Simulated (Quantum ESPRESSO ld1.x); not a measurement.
# The series with 36 electrons, Kr to Fm⁶⁴⁺, part 2 of 3

What does a rising nuclear charge do to the levels of a fixed set of electrons? The series is run ion by ion, all in [Kr].

ld1.x of Quantum ESPRESSO 7.5; Dirac Kohn-Sham, relativistic LDA (MacDonald-Vosko exchange, VWN5 correlation), spin-unpolarised, spherical densities, point nucleus. Earlier steps stand in the parts before.

### Step 5. Nd²⁴⁺

Contents of ld1.in:

```fortran
 &input
    zed=60.0,
    iswitch=1,
    rel=2,
    dft='RXC-VWN',
    config='[Kr] 5s0 4d0',
    rel_dist='average',
    verbosity='high',
    lsmall=.true.,
    prefix='ld1',
    max_out_wfc=37,
    file_charge='ld1.rho',
 /
```

The run is started by

```bash
OMP_NUM_THREADS=1 ld1.x < ld1.in > ld1.out
```

What it wrote:

```text
     Program LD1 v.7.5 starts

     --------------------------- All-electron run ----------------------------

     dirac relativistic calculation

     atomic number is 60.00
     dft =RXC-VWN   lsd =0 sic =0 latt =0  beta=0.20 tr2=1.0E-14
     Exchange-correlation= RXC-VWN
                           (   3   2   0   0   0   0   0)
     mesh =2089 r(mesh) = 100.44953 a.u. xmin = -8.00 dx = 0.00800
     1 Ry =  13.60569312 eV, c = 137.03599908

     n l j   nl                  e(Ry)          e(Ha)          e(eV)
     Spin orbit split results
     1 0 0.5 1S 1( 2.00)   -3221.797738847   -1610.898869423 -43834.7913391
     2 0 0.5 2S 1( 2.00)    -567.339042326    -283.669521163  -7719.0409066
     2 1 0.5 2P 1( 2.00)    -540.359269143    -270.179634572  -7351.9623921
     2 1 1.5 2P 1( 4.00)    -502.505453157    -251.252726579  -6836.9349883
     3 0 0.5 3S 1( 2.00)    -163.484819297     -81.742409649  -2224.3242816
     3 1 0.5 3P 1( 2.00)    -151.957442185     -75.978721093  -2067.4863261
     3 1 1.5 3P 1( 4.00)    -144.228234270     -72.114117135  -1962.3250951
     4 0 0.5 4S 1( 2.00)     -68.551523180     -34.275761590   -932.6909875
     4 1 0.5 4P 1( 2.00)     -63.930468043     -31.965234022   -869.8183294
     4 1 1.5 4P 1( 4.00)     -61.772245329     -30.886122665   -840.4542135
     3 2 1.5 3D 1( 4.00)    -124.228527087     -62.114263543  -1690.2152167
     3 2 2.5 3D 1( 6.00)    -122.529988379     -61.264994190  -1667.1054203
     5 0 0.5 5S 1( 0.00)     -37.312241756     -18.656120878   -507.6589111
     4 2 1.5 4D 1( 0.00)     -54.075443849     -27.037721925   -735.7338945
     4 2 2.5 4D 1( 0.00)     -53.625256175     -26.812628088   -729.6087792
     Averaged results
     1 0     1S 1( 2.00)   -3221.797738847   -1610.898869423 -43834.7913391
     2 0     2S 1( 2.00)    -567.339042326    -283.669521163  -7719.0409066
     2 1     2P 1( 6.00)    -515.123391819    -257.561695910  -7008.6107896
     3 0     3S 1( 2.00)    -163.484819297     -81.742409649  -2224.3242816
     3 1     3P 1( 6.00)    -146.804636908     -73.402318454  -1997.3788388
     4 0     4S 1( 2.00)     -68.551523180     -34.275761590   -932.6909875
     4 1     4P 1( 6.00)     -62.491652901     -31.245826450   -850.2422521
     3 2     3D 1(10.00)    -123.209403862     -61.604701931  -1676.3493388
     5 0     5S 1( 0.00)     -37.312241756     -18.656120878   -507.6589111
     4 2     4D 1( 0.00)     -53.805331245     -26.902665622   -732.0588253

     final scf error:  2.4E-15 reached in  21 iterations

     Etot =  -18698.602658 Ry,   -9349.301329 Ha, -254407.449589 eV

     Ekin =   20145.487901 Ry,   10072.743950 Ha,  274093.326192 eV
     Encl =  -43672.527556 Ry,  -21836.263778 Ha, -594195.007828 eV
     Eh   =    5175.013677 Ry,    2587.506839 Ha,   70409.648000 eV
     Exc  =    -346.576680 Ry,    -173.288340 Ha,   -4715.415953 eV

     normalization and overlap integrals

     s(1S/1S) =  1.000000  <r> =   0.0237  <r2> =    0.0008  r(max) =   0.0151
     s(2S/2S) =  1.000000  <r> =   0.1007  <r2> =    0.0120  r(max) =   0.0859
     s(2P/2P) =  1.000000  <r> =   0.0844  <r2> =    0.0088  r(max) =   0.0655
     s(2P/2P) =  1.000000  <r> =   0.0907  <r2> =    0.0100  r(max) =   0.0709
     s(3S/3S) =  1.000000  <r> =   0.2645  <r2> =    0.0800  r(max) =   0.2431
     s(3P/3P) =  1.000000  <r> =   0.2537  <r2> =    0.0747  r(max) =   0.2298
     s(3P/3P) =  1.000000  <r> =   0.2657  <r2> =    0.0817  r(max) =   0.2411
     s(4S/4S) =  1.000000  <r> =   0.5584  <r2> =    0.3502  r(max) =   0.5410
     s(4P/4P) =  1.000000  <r> =   0.5618  <r2> =    0.3568  r(max) =   0.5410
     s(4P/4P) =  1.000000  <r> =   0.5807  <r2> =    0.3809  r(max) =   0.5631
     s(3D/3D) =  1.000000  <r> =   0.2360  <r2> =    0.0655  r(max) =   0.1928
     s(3D/3D) =  1.000000  <r> =   0.2397  <r2> =    0.0674  r(max) =   0.1959
     s(5S/5S) =  1.000000  <r> =   0.9857  <r2> =    1.0848  r(max) =   1.0017
     s(4D/4D) =  1.000000  <r> =   0.5823  <r2> =    0.3874  r(max) =   0.5541
     s(4D/4D) =  1.000000  <r> =   0.5877  <r2> =    0.3945  r(max) =   0.5586

     LC charge = 35.75179365 + SC charge =  0.24820635 = 36.00000000

     [... 33 lines of zero overlaps and component norms left out above ...]
     ------------------------ End of All-electron run ------------------------
```

Wall time 0.65 s (1 thread of Intel Xeon at 2.60GHz, shared host); peak memory 0.11 GiB.

Highest occupied level: 4p3/2 at -840.45 eV.

### Step 6. Er³²⁺

Changes to ld1.in since step 5:

```diff
@@ -1,3 +1,3 @@
  &input
-    zed=60.0,
+    zed=68.0,
     iswitch=1,
```

The run is started by

```bash
OMP_NUM_THREADS=1 ld1.x < ld1.in > ld1.out
```

What it wrote:

```text
     Program LD1 v.7.5 starts

     --------------------------- All-electron run ----------------------------

     dirac relativistic calculation

     atomic number is 68.00
     dft =RXC-VWN   lsd =0 sic =0 latt =0  beta=0.20 tr2=1.0E-14
     Exchange-correlation= RXC-VWN
                           (   3   2   0   0   0   0   0)
     mesh =2105 r(mesh) = 100.73490 a.u. xmin = -8.00 dx = 0.00800
     1 Ry =  13.60569312 eV, c = 137.03599908

     n l j   nl                  e(Ry)          e(Ha)          e(eV)
     Spin orbit split results
     1 0 0.5 1S 1( 2.00)   -4275.646829430   -2137.823414715 -58173.1386635
     2 0 0.5 2S 1( 2.00)    -795.191560664    -397.595780332 -10819.1323484
     2 1 0.5 2P 1( 2.00)    -762.517695122    -381.258847561 -10374.5817607
     2 1 1.5 2P 1( 4.00)    -695.881075369    -347.940537684  -9467.9443616
     3 0 0.5 3S 1( 2.00)    -246.167221152    -123.083610576  -3349.2756679
     3 1 0.5 3P 1( 2.00)    -231.924777191    -115.962388595  -3155.4973461
     3 1 1.5 3P 1( 4.00)    -217.552725805    -108.776362903  -2959.9556254
     4 0 0.5 4S 1( 2.00)    -109.345360997     -54.672680499  -1487.7194262
     4 1 0.5 4P 1( 2.00)    -103.380415810     -51.690207905  -1406.5622124
     4 1 1.5 4P 1( 4.00)     -99.038317610     -49.519158805  -1347.4849568
     3 2 1.5 3D 1( 4.00)    -193.413110624     -96.706555312  -2631.5194291
     3 2 2.5 3D 1( 6.00)    -190.225337787     -95.112668894  -2588.1475702
     5 0 0.5 5S 1( 0.00)     -61.388091812     -30.694045906   -835.2275386
     4 2 1.5 4D 1( 0.00)     -89.262823454     -44.631411727  -1214.4825832
     4 2 2.5 4D 1( 0.00)     -88.328294291     -44.164147146  -1201.7676662
     Averaged results
     1 0     1S 1( 2.00)   -4275.646829430   -2137.823414715 -58173.1386635
     2 0     2S 1( 2.00)    -795.191560664    -397.595780332 -10819.1323484
     2 1     2P 1( 6.00)    -718.093281953    -359.046640977  -9770.1568279
     3 0     3S 1( 2.00)    -246.167221152    -123.083610576  -3349.2756679
     3 1     3P 1( 6.00)    -222.343409600    -111.171704800  -3025.1361989
     4 0     4S 1( 2.00)    -109.345360997     -54.672680499  -1487.7194262
     4 1     4P 1( 6.00)    -100.485683677     -50.242841838  -1367.1773754
     3 2     3D 1(10.00)    -191.500446922     -95.750223461  -2605.4963137
     5 0     5S 1( 0.00)     -61.388091812     -30.694045906   -835.2275386
     4 2     4D 1( 0.00)     -88.702105956     -44.351052978  -1206.8536330

     final scf error:  2.2E-15 reached in  22 iterations

     Etot =  -25041.795108 Ry,  -12520.897554 Ha, -340710.979488 eV

     Ekin =   27666.927473 Ry,   13833.463737 Ha,  376427.724858 eV
     Encl =  -58446.528422 Ry,  -29223.264211 Ha, -795205.529817 eV
     Eh   =    6136.113769 Ry,    3068.056885 Ha,   83486.080914 eV
     Exc  =    -398.307928 Ry,    -199.153964 Ha,   -5419.255443 eV

     normalization and overlap integrals

     s(1S/1S) =  1.000000  <r> =   0.0205  <r2> =    0.0006  r(max) =   0.0129
     s(2S/2S) =  1.000000  <r> =   0.0861  <r2> =    0.0088  r(max) =   0.0734
     s(2P/2P) =  1.000000  <r> =   0.0717  <r2> =    0.0064  r(max) =   0.0555
     s(2P/2P) =  1.000000  <r> =   0.0789  <r2> =    0.0076  r(max) =   0.0616
     s(3S/3S) =  1.000000  <r> =   0.2233  <r2> =    0.0571  r(max) =   0.2077
     s(3P/3P) =  1.000000  <r> =   0.2127  <r2> =    0.0526  r(max) =   0.1949
     s(3P/3P) =  1.000000  <r> =   0.2257  <r2> =    0.0590  r(max) =   0.2077
     s(4S/4S) =  1.000000  <r> =   0.4596  <r2> =    0.2375  r(max) =   0.4478
     s(4P/4P) =  1.000000  <r> =   0.4582  <r2> =    0.2377  r(max) =   0.4478
     s(4P/4P) =  1.000000  <r> =   0.4780  <r2> =    0.2584  r(max) =   0.4660
     s(3D/3D) =  1.000000  <r> =   0.1981  <r2> =    0.0460  r(max) =   0.1634
     s(3D/3D) =  1.000000  <r> =   0.2021  <r2> =    0.0477  r(max) =   0.1660
     s(5S/5S) =  1.000000  <r> =   0.7949  <r2> =    0.7061  r(max) =   0.8159
     s(4D/4D) =  1.000000  <r> =   0.4697  <r2> =    0.2523  r(max) =   0.4514
     s(4D/4D) =  1.000000  <r> =   0.4754  <r2> =    0.2582  r(max) =   0.4586

     LC charge = 35.66762947 + SC charge =  0.33237053 = 36.00000000

     [... 33 lines of zero overlaps and component norms left out above ...]
     ------------------------ End of All-electron run ------------------------
```

Wall time 0.82 s (1 thread of Intel Xeon at 2.60GHz, shared host); peak memory 0.11 GiB.

Highest occupied level: 4p3/2 at -1347.5 eV.

### Step 7. Os⁴⁰⁺

Changes to ld1.in since step 6:

```diff
@@ -1,3 +1,3 @@
  &input
-    zed=68.0,
+    zed=76.0,
     iswitch=1,
```

The run is started by

```bash
OMP_NUM_THREADS=1 ld1.x < ld1.in > ld1.out
```

What it wrote:

```text
     Program LD1 v.7.5 starts

     --------------------------- All-electron run ----------------------------

     dirac relativistic calculation

     atomic number is 76.00
     dft =RXC-VWN   lsd =0 sic =0 latt =0  beta=0.20 tr2=1.0E-14
     Exchange-correlation= RXC-VWN
                           (   3   2   0   0   0   0   0)
     mesh =2117 r(mesh) =  99.21276 a.u. xmin = -8.00 dx = 0.00800
     1 Ry =  13.60569312 eV, c = 137.03599908

     n l j   nl                  e(Ry)          e(Ha)          e(eV)
     Spin orbit split results
     1 0 0.5 1S 1( 2.00)   -5518.169774656   -2759.084887328 -75078.5245546
     2 0 0.5 2S 1( 2.00)   -1072.687683393    -536.343841697 -14594.6594371
     2 1 0.5 2P 1( 2.00)   -1033.540851424    -516.770425712 -14062.0396546
     2 1 1.5 2P 1( 4.00)    -922.373870586    -461.186935293 -12549.5358279
     3 0 0.5 3S 1( 2.00)    -348.183488363    -174.091744182  -4737.2776932
     3 1 0.5 3P 1( 2.00)    -330.947909802    -165.473954901  -4502.7757005
     3 1 1.5 3P 1( 4.00)    -305.943028238    -152.971514119  -4162.5669553
     4 0 0.5 4S 1( 2.00)    -160.118840014     -80.059420007  -2178.5278004
     4 1 0.5 4P 1( 2.00)    -152.698195519     -76.349097760  -2077.5647887
     4 1 1.5 4P 1( 4.00)    -144.743876645     -72.371938323  -1969.3407671
     3 2 1.5 3D 1( 4.00)    -277.560859050    -138.780429525  -3776.4078712
     3 2 2.5 3D 1( 6.00)    -272.061756890    -136.030878445  -3701.5887747
     5 0 0.5 5S 1( 0.00)     -91.560734712     -45.780367356  -1245.7472586
     4 2 1.5 4D 1( 0.00)    -132.867007108     -66.433503554  -1807.7477249
     4 2 2.5 4D 1( 0.00)    -131.144600329     -65.572300164  -1784.3131868
     Averaged results
     1 0     1S 1( 2.00)   -5518.169774656   -2759.084887328 -75078.5245546
     2 0     2S 1( 2.00)   -1072.687683393    -536.343841697 -14594.6594371
     2 1     2P 1( 6.00)    -959.429530866    -479.714765433 -13053.7037701
     3 0     3S 1( 2.00)    -348.183488363    -174.091744182  -4737.2776932
     3 1     3P 1( 6.00)    -314.277988759    -157.138994380  -4275.9698704
     4 0     4S 1( 2.00)    -160.118840014     -80.059420007  -2178.5278004
     4 1     4P 1( 6.00)    -147.395316270     -73.697658135  -2005.4154409
     3 2     3D 1(10.00)    -274.261397754    -137.130698877  -3731.5164133
     5 0     5S 1( 0.00)     -91.560734712     -45.780367356  -1245.7472586
     4 2     4D 1( 0.00)    -131.833563041     -65.916781520  -1793.6870020

     final scf error:  7.5E-15 reached in  23 iterations

     Etot =  -32480.274654 Ry,  -16240.137327 Ha, -441916.649497 eV

     Ekin =   37011.338430 Ry,   18505.669215 Ha,  503564.912756 eV
     Encl =  -76171.847308 Ry,  -38085.923654 Ha,-1036370.779086 eV
     Eh   =    7128.260039 Ry,    3564.130019 Ha,   96984.918591 eV
     Exc  =    -448.025816 Ry,    -224.012908 Ha,   -6095.701759 eV

     normalization and overlap integrals

     s(1S/1S) =  1.000000  <r> =   0.0178  <r2> =    0.0004  r(max) =   0.0111
     s(2S/2S) =  1.000000  <r> =   0.0745  <r2> =    0.0066  r(max) =   0.0636
     s(2P/2P) =  1.000000  <r> =   0.0615  <r2> =    0.0047  r(max) =   0.0477
     s(2P/2P) =  1.000000  <r> =   0.0696  <r2> =    0.0059  r(max) =   0.0542
     s(3S/3S) =  1.000000  <r> =   0.1917  <r2> =    0.0421  r(max) =   0.1786
     s(3P/3P) =  1.000000  <r> =   0.1816  <r2> =    0.0384  r(max) =   0.1675
     s(3P/3P) =  1.000000  <r> =   0.1958  <r2> =    0.0444  r(max) =   0.1800
     s(4S/4S) =  1.000000  <r> =   0.3886  <r2> =    0.1699  r(max) =   0.3818
     s(4P/4P) =  1.000000  <r> =   0.3849  <r2> =    0.1680  r(max) =   0.3788
     s(4P/4P) =  1.000000  <r> =   0.4061  <r2> =    0.1866  r(max) =   0.4006
     s(3D/3D) =  1.000000  <r> =   0.1704  <r2> =    0.0339  r(max) =   0.1405
     s(3D/3D) =  1.000000  <r> =   0.1747  <r2> =    0.0356  r(max) =   0.1450
     s(5S/5S) =  1.000000  <r> =   0.6639  <r2> =    0.4930  r(max) =   0.6847
     s(4D/4D) =  1.000000  <r> =   0.3938  <r2> =    0.1775  r(max) =   0.3818
     s(4D/4D) =  1.000000  <r> =   0.3998  <r2> =    0.1827  r(max) =   0.3880

     LC charge = 35.56894551 + SC charge =  0.43105449 = 36.00000000

     [... 33 lines of zero overlaps and component norms left out above ...]
     ------------------------ End of All-electron run ------------------------
```

Run time: 0.68 s. Hardware: 1 thread of Intel Xeon at 2.60GHz, shared host; peak memory 0.11 GiB.

The top filled level is 4p3/2, -1969.3 eV.

(Continued in part 3 of 3.)
